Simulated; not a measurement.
# TaV2: the cost of one run

All numbers below are computed with an electronic-structure code (DFT, LDA, non-collinear spin, plane waves, PAW).

**1. Geometry**

It takes space group I4/mmm (No. 139, tetragonal). The conventional cell has a = 3.280 Å, b = 3.280 Å, c = 8.252 Å, α = 90.00°, β = 90.00°, γ = 90.00°. V (site symmetry 4mm) is surrounded by 5 V at 2.69 to 2.76 Å and 5 Ta at 2.70 to 2.75 Å. Around Ta (site symmetry 4/mmm) lie 10 V at 2.70 to 2.75 Å.

The coordinates stand in the input below.

It is a restart: the density comes from an earlier run on this cell. In it: no atom with a moment over 0.3 μB. It was the only state met in 5 starts.

**2. Self-consistent run**

Contents of input.yaml:

```yaml
crystal:
  lattice:
    - [0.0, 3.27999126, 0.0]
    - [3.27999126, 0.0, 0.0]
    - [1.63999563, 1.63999563, -4.12593845]
  atoms:
    - { symbol: V, position: [0.333, 0.333, 0.334], spin: 2, spin_axis: [0.34649, 0.34649, -0.87171] }
    - { symbol: V, position: [0.667, 0.667, 0.666], spin: 2, spin_axis: [0.34649, 0.34649, -0.87171] }
    - { symbol: Ta, position: [0.0, 0.0, 0.0] }
  symmetry: { tolerance: 0.0003 }
kpoints:
  mp_grid: { grid: [8, 8, 8], shift: [0, 0, 0] }
  band_path:
    path:
      - [0.0, 0.0, 0.0]
      - [0.5, 0.5, 0.5]
      - [0.5, 0.5, 0.25]
      - [0.0, 0.5, 0.0]
      - [0.0, 0.0, 0.0]
      - [0.0, 0.0, -0.5]
      - [0.0, 0.42100313, -0.28949844]
      - [0.0, 0.57899687, 0.28949844]
      - [0.0, 0.0, 0.0]
      - [0.5, 0.5, 0.5]
      - [0.42100313, 0.57899687, 0.5]
    npoints: 6
magnetization:
  noncollinear: true
  spin_orbit: false
scf:
  occupations: { method: methfessel_paxton, width: 0.0577 }
  lower_state_search: "off"
  max_iter: 200
hamiltonian:
  pseudopotentials: { kind: paw }
  xc: lda
basis:
  ecutwfc: 420
  fft_grid_basis: typed
output:
  forces: true
  stress: true
  eigenvalues: true
  bader: true
  populations: true
  elf: true
  write_potential: true
  volumetric_format: npy
  dos:
    e_range: [-12, 8]
    de: 0.05
    projected: { site_lists: { Ta: [Ta], V: [V] } }
    method: { smearing: { sigma: 0.1, scheme: gaussian } }
checkpoint:
  read: saved_state
```

Q: Estimate wall time and peak memory on 2 threads of an Arm CPU, shared host.

About 2.1 min, with a peak of 0.47 GiB.
